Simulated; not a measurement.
# Filling a jellium sphere with rs = 2.61 bohr, 1 to 9 electrons, part 2 of 2

a radial solver, non-relativistic spin-polarised Kohn-Sham, LDA (Slater exchange, Perdew-Wang correlation), spherically averaged shells. Earlier steps stand in the parts before.

## (8) 7 electrons

Trying: add 1p down. The run's settings:

```ini
kind = jellium
xc = PW
rs = 2.61  # bohr
electrons = 7
background = 7  # e
configuration = 1s2 1p(up 3, down 2)
```

Results of the run (chosen fields of its result record, rounded):

```text
{
  "status": "converged",
  "energy_total [hartree]": -0.304605916,
  "energy_kinetic [hartree]": 0.8710896,
  "energy_external [hartree]": -11.09679,
  "energy_hartree [hartree]": 5.26889,
  "energy_xc [hartree]": -1.236333,
  "energy_background [hartree]": 5.888538,
  "orbitals [level, occupation, hartree, mean radius in bohr]": [
    ["1s up", 1, -0.267593, 3.43377],
    ["1p up", 3, -0.158673, 4.4627],
    ["1s down", 1, -0.256462, 3.44031],
    ["1p down", 2, -0.148174, 4.51492]
  ],
  "r2_mean [bohr^2]": 19.95864,
  "mag [bohr magneton]": 1,
  "err": 2.4e-10,
  "spill_out [electrons]": 1.915033
}
```

Trying: add 2s up. Changed: configuration = 1s2 1p(up 3, down 1) 2s(up 1, down 0).

Result:

```text
{
  "status": "converged",
  "energy_total [hartree]": -0.209084489,
  "energy_kinetic [hartree]": 0.8842088,
  "energy_external [hartree]": -10.84618,
  "energy_hartree [hartree]": 5.059678,
  "energy_xc [hartree]": -1.19533,
  "energy_background [hartree]": 5.888538,
  "orbitals [level, occupation, hartree, mean radius in bohr]": [
    ["1s up", 1, -0.305732, 3.38027],
    ["1p up", 3, -0.193247, 4.37369],
    ["2s up", 1, -0.0748497, 6.37851],
    ["1s down", 1, -0.274225, 3.44041],
    ["1p down", 1, -0.165672, 4.46344]
  ],
  "r2_mean [bohr^2]": 23.21662,
  "mag [bohr magneton]": 3,
  "err": 5.6e-10,
  "spill_out [electrons]": 2.227512
}
```

Trying: add 1d up. Changed: configuration = 1s2 1p(up 3, down 1) 1d(up 1, down 0).

Result:

```text
{
  "status": "converged",
  "energy_total [hartree]": -0.211115727,
  "energy_kinetic [hartree]": 0.9388159,
  "energy_external [hartree]": -10.96561,
  "energy_hartree [hartree]": 5.154482,
  "energy_xc [hartree]": -1.227339,
  "energy_background [hartree]": 5.888538,
  "orbitals [level, occupation, hartree, mean radius in bohr]": [
    ["1s up", 1, -0.293441, 3.3854],
    ["1p up", 3, -0.181285, 4.37808],
    ["1d up", 1, -0.0651274, 5.66566],
    ["1s down", 1, -0.264192, 3.35702],
    ["1p down", 1, -0.15083, 4.46746]
  ],
  "r2_mean [bohr^2]": 21.23376,
  "mag [bohr magneton]": 3,
  "err": 5.2e-10,
  "spill_out [electrons]": 2.071497
}
```

The cation, at the same background. Changed: electrons = 6, configuration = 1s2 1p(up 3, down 1).

Result:

```text
{
  "status": "converged",
  "energy_total [hartree]": -0.0793481727,
  "energy_kinetic [hartree]": 0.8201817,
  "energy_external [hartree]": -9.836919,
  "energy_hartree [hartree]": 4.134114,
  "energy_xc [hartree]": -1.085263,
  "energy_background [hartree]": 5.888538,
  "orbitals [level, occupation, hartree, mean radius in bohr]": [
    ["1s up", 1, -0.447512, 3.30437],
    ["1p up", 3, -0.329429, 4.195],
    ["1s down", 1, -0.421825, 3.30846],
    ["1p down", 1, -0.304407, 4.27194]
  ],
  "r2_mean [bohr^2]": 17.32809,
  "mag [bohr magneton]": 2,
  "err": 2.1e-10,
  "spill_out [electrons]": 1.257577
}
```

The anion, at the same background. Changed: electrons = 8, configuration = 1s2 1p6.

Result:

```text
{
  "status": "converged",
  "energy_total [hartree]": -0.38106879,
  "energy_kinetic [hartree]": 0.8904299,
  "energy_external [hartree]": -12.20047,
  "energy_hartree [hartree]": 6.413021,
  "energy_xc [hartree]": -1.372584,
  "energy_background [hartree]": 5.888538,
  "orbitals [level, occupation, hartree, mean radius in bohr]": [
    ["1s up", 1, -0.109687, 3.54261],
    ["1p up", 3, -0.00830818, 4.83081],
    ["1s down", 1, -0.109687, 3.54261],
    ["1p down", 3, -0.00830818, 4.83081]
  ],
  "r2_mean [bohr^2]": 23.60178,
  "mag [bohr magneton]": 0,
  "err": 4.2e-10,
  "spill_out [electrons]": 2.737149
}
```

| candidate | configuration | above the lowest (eV) |
| --- | --- | --- |
| add 1p down | 1s2 1p(up 3, down 2) | lowest |
| add 2s up | 1s2 1p(up 3, down 1) 2s(up 1, down 0) | 2.60 |
| add 1d up | 1s2 1p(up 3, down 1) 1d(up 1, down 0) | 2.54 |

Lowest: 1s2 1p(up 3, down 2).

## (9) Electron number 8

Trying: add 1p down. The run's settings:

```ini
kind = jellium
xc = PW
rs = 2.61  # bohr
electrons = 8
background = 8  # e
configuration = 1s2 1p6
```

Results of the run (chosen fields of its result record, rounded):

```text
{
  "status": "converged",
  "energy_total [hartree]": -0.396873371,
  "energy_kinetic [hartree]": 0.9751687,
  "energy_external [hartree]": -13.97586,
  "energy_hartree [hartree]": 6.68098,
  "energy_xc [hartree]": -1.433485,
  "energy_background [hartree]": 7.356322,
  "orbitals [level, occupation, hartree, mean radius in bohr]": [
    ["1s up", 1, -0.264627, 3.54667],
    ["1p up", 3, -0.162353, 4.5633],
    ["1s down", 1, -0.264627, 3.54667],
    ["1p down", 3, -0.162353, 4.5633]
  ],
  "r2_mean [bohr^2]": 21.00602,
  "mag [bohr magneton]": 0,
  "err": 2.6e-10,
  "spill_out [electrons]": 2.038001,
  "alpha [bohr^3]": 248.2532
}
```

Trying: add 2s up. Changed: configuration = 1s2 1p(up 3, down 2) 2s(up 1, down 0).

Result:

```text
{
  "status": "converged",
  "energy_total [hartree]": -0.28979806,
  "energy_kinetic [hartree]": 0.9932806,
  "energy_external [hartree]": -13.71892,
  "energy_hartree [hartree]": 6.463105,
  "energy_xc [hartree]": -1.383586,
  "energy_background [hartree]": 7.356322,
  "orbitals [level, occupation, hartree, mean radius in bohr]": [
    ["1s up", 1, -0.29955, 3.49739],
    ["1p up", 3, -0.19431, 4.48342],
    ["2s up", 1, -0.076593, 6.30124],
    ["1s down", 1, -0.281447, 3.56299],
    ["1p down", 2, -0.17985, 4.51882]
  ],
  "r2_mean [bohr^2]": 23.69861,
  "mag [bohr magneton]": 2,
  "err": 9.1e-10,
  "spill_out [electrons]": 2.357119
}
```

Trying: add 1d up. Changed: configuration = 1s2 1p(up 3, down 2) 1d(up 1, down 0).

Result:

```text
{
  "status": "converged",
  "energy_total [hartree]": -0.296121254,
  "energy_kinetic [hartree]": 1.043617,
  "energy_external [hartree]": -13.84597,
  "energy_hartree [hartree]": 6.565627,
  "energy_xc [hartree]": -1.415712,
  "energy_background [hartree]": 7.356322,
  "orbitals [level, occupation, hartree, mean radius in bohr]": [
    ["1s up", 1, -0.288257, 3.50072],
    ["1p up", 3, -0.183203, 4.48462],
    ["1d up", 1, -0.0718304, 5.6731],
    ["1s down", 1, -0.272435, 3.47008],
    ["1p down", 2, -0.165835, 4.51454]
  ],
  "r2_mean [bohr^2]": 22.02107,
  "mag [bohr magneton]": 2,
  "err": 1.8e-10,
  "spill_out [electrons]": 2.185867
}
```

The cation, at the same background. Changed: electrons = 7, configuration = 1s2 1p(up 2, down 3).

Result:

```text
{
  "status": "converged",
  "energy_total [hartree]": -0.157835607,
  "energy_kinetic [hartree]": 0.9297685,
  "energy_external [hartree]": -12.58115,
  "energy_hartree [hartree]": 5.408857,
  "energy_xc [hartree]": -1.27163,
  "energy_background [hartree]": 7.356322,
  "orbitals [level, occupation, hartree, mean radius in bohr]": [
    ["1s up", 1, -0.427537, 3.42658],
    ["1p up", 2, -0.317743, 4.34896],
    ["1s down", 1, -0.438963, 3.42192],
    ["1p down", 3, -0.328747, 4.31373]
  ],
  "r2_mean [bohr^2]": 18.63472,
  "mag [bohr magneton]": -1,
  "err": 2.9e-10,
  "spill_out [electrons]": 1.397798
}
```

The anion, at the same background (1s2 1p6 1d(up 1, down 0)): an occupied level came out unbound, so its energy isn't used.

| candidate | configuration | above the lowest (eV) |
| --- | --- | --- |
| add 1p down | 1s2 1p6 | lowest |
| add 2s up | 1s2 1p(up 3, down 2) 2s(up 1, down 0) | 2.91 |
| add 1d up | 1s2 1p(up 3, down 2) 1d(up 1, down 0) | 2.74 |

Lowest: 1s2 1p6.

From the same record, its empty bound levels (hartree) and its density (bohr, e/bohr³):

```text
empty: [["1d up", -0.055113], ["2s up", -0.050908], ["1d down", -0.055113], ["2s down", -0.050908]]
r: [0.1833, 0.644, 1.105, 1.565, 2.026, 2.487, 2.947, 3.408, 3.869, 4.329, 4.79, 5.251, 5.711, 6.172, 6.633, 7.093, 7.554, 8.015, 8.475, 8.936]
n: [0.009765, 0.01041, 0.01161, 0.01302, 0.01425, 0.01487, 0.01463, 0.01344, 0.01145, 0.009009, 0.006544, 0.004416, 0.002817, 0.001725, 0.001027, 0.0005993, 0.0003442, 0.0001954, 0.0001101, 6.157e-05]
```

## (10) 9 electrons

Trying: add 1d up. The run's settings:

```ini
kind = jellium
xc = PW
rs = 2.61  # bohr
electrons = 9
background = 9  # e
configuration = 1s2 1p6 1d(up 1, down 0)
```

Results of the run (chosen fields of its result record, rounded):

```text
{
  "status": "converged",
  "energy_total [hartree]": -0.398108311,
  "energy_kinetic [hartree]": 1.140164,
  "energy_external [hartree]": -16.99262,
  "energy_hartree [hartree]": 8.115375,
  "energy_xc [hartree]": -1.612917,
  "energy_background [hartree]": 8.951894,
  "orbitals [level, occupation, hartree, mean radius in bohr]": [
    ["1s up", 1, -0.28241, 3.61649],
    ["1p up", 3, -0.183858, 4.59687],
    ["1d up", 1, -0.0773878, 5.7141],
    ["1s down", 1, -0.277575, 3.5785],
    ["1p down", 3, -0.177039, 4.58048]
  ],
  "r2_mean [bohr^2]": 22.86886,
  "mag [bohr magneton]": 1,
  "err": 1.7e-11,
  "spill_out [electrons]": 2.287608
}
```

Trying: add 2s up. Changed: configuration = 1s2 1p6 2s(up 1, down 0).

Result:

```text
{
  "status": "converged",
  "energy_total [hartree]": -0.388369836,
  "energy_kinetic [hartree]": 1.094313,
  "energy_external [hartree]": -16.86071,
  "energy_hartree [hartree]": 8.007254,
  "energy_xc [hartree]": -1.581119,
  "energy_background [hartree]": 8.951894,
  "orbitals [level, occupation, hartree, mean radius in bohr]": [
    ["1s up", 1, -0.292771, 3.61419],
    ["1p up", 3, -0.19411, 4.59794],
    ["2s up", 1, -0.0780038, 6.24764],
    ["1s down", 1, -0.28553, 3.68064],
    ["1p down", 3, -0.190119, 4.59169]
  ],
  "r2_mean [bohr^2]": 24.30491,
  "mag [bohr magneton]": 1,
  "err": 1.7e-09,
  "spill_out [electrons]": 2.467861
}
```

Trying: move 1d up to 2s up: the same state as a run above.

The cation, at the same background. Changed: electrons = 8, configuration = 1s2 1p6.

Result:

```text
{
  "status": "converged",
  "energy_total [hartree]": -0.254792986,
  "energy_kinetic [hartree]": 1.031539,
  "energy_external [hartree]": -15.59895,
  "energy_hartree [hartree]": 6.828994,
  "energy_xc [hartree]": -1.468269,
  "energy_background [hartree]": 8.951894,
  "orbitals [level, occupation, hartree, mean radius in bohr]": [
    ["1s up", 1, -0.429762, 3.53919],
    ["1p up", 3, -0.326654, 4.43469],
    ["1s down", 1, -0.429762, 3.53919],
    ["1p down", 3, -0.326654, 4.43469]
  ],
  "r2_mean [bohr^2]": 19.8416,
  "mag [bohr magneton]": 0,
  "err": 2.4e-10,
  "spill_out [electrons]": 1.520532
}
```

The anion, at the same background (1s2 1p6 1d(up 2, down 0)): an occupied level came out unbound, so its energy isn't used.

| candidate | configuration | above the lowest (eV) |
| --- | --- | --- |
| add 1d up | 1s2 1p6 1d(up 1, down 0) | lowest |
| add 2s up | 1s2 1p6 2s(up 1, down 0) | 0.265 |
| move 1d up to 2s up | 1s2 1p6 2s(up 1, down 0) | 0.265 |

Lowest: 1s2 1p6 1d(up 1, down 0).

## (11) Collected

| N | configuration | unpaired | E/N (eV) | ionisation (eV) | affinity (eV) | second difference (eV) | spill-out (e) |
| --- | --- | --- | --- | --- | --- | --- | --- |
| 1 | 1s(up 1, down 0) | 1 | -0.526 | - | - | - | 0.54 |
| 2 | 1s2 | 0 | -1.277 | 7.23 | - | 2.126 | 0.76 |
| 3 | 1s2 1p(up 1, down 0) | 1 | -0.819 | 4.53 | - | -0.941 | 1.16 |
| 4 | 1s2 1p(up 2, down 0) | 2 | -0.825 | 5.53 | - | -0.821 | 1.41 |
| 5 | 1s2 1p(up 3, down 0) | 3 | -0.993 | 6.14 | - | 0.338 | 1.59 |
| 6 | 1s2 1p(up 3, down 1) | 2 | -1.048 | 5.58 | - | -0.672 | 1.77 |
| 7 | 1s2 1p(up 3, down 2) | 1 | -1.184 | 6.13 | 2.08 | -0.512 | 1.92 |
| 8 | 1s2 1p6 | 0 | -1.350 | 6.50 | - | 2.477 | 2.04 |
| 9 | 1s2 1p6 1d(up 1, down 0) | 1 | -1.204 | 3.90 | - | - | 2.29 |

The second difference is E(N+1) + E(N-1) - 2E(N) of neutral clusters.

Density of N = 9:

r (bohr), 1000 × density and a bar:
```
     0.19       9.33 ###################
     0.91      10.55 ######################
     1.63      12.70 ##########################
     2.35      14.47 ##############################
     3.08      14.59 ##############################
     3.80      12.56 ##########################
     4.52       9.01 ##################
     5.24       5.36 ###########
     5.96       2.74 ######
     6.68       1.28 ###
     7.40       0.57 #
     8.12       0.25 
     8.84       0.11 
     9.56       0.05
```

## (12) Summary of results

The summary covers parts 1 to 2.

| quantity | value |
| --- | --- |
| closed shells at N | 2 and 8 |
| largest second difference | 2.48 eV at N = 8 (of N = 2 to 8) |
| most unpaired electrons | 3 at N = 5 |
| ionisation energies | 3.90 to 7.23 eV |
| polarisability at N = 2 | 75.57 bohr³ |
| configuration at N = 9 | 1s2 1p6 1d(up 1, down 0) |

What this shows: Shells close at N = 2 and 8; the largest second difference falls on N = 8. Among the lowest states kept at each count, up to 3 electrons are unpaired (N = 5), since exchange favours parallel spins. The polarisability at N = 2 is 2.13 times the classical R³, since electrons spill past the background. The anion gave no bound, converged state at N = 2, 3, 4, 5, 6, 8 and 9; semilocal functionals bind extra electrons too weakly, through self-interaction. The ions keep the filling of the neutral cluster, less or plus one electron, without a search of their own. Only a few candidates are tried at each count, so a lower state may have been missed.
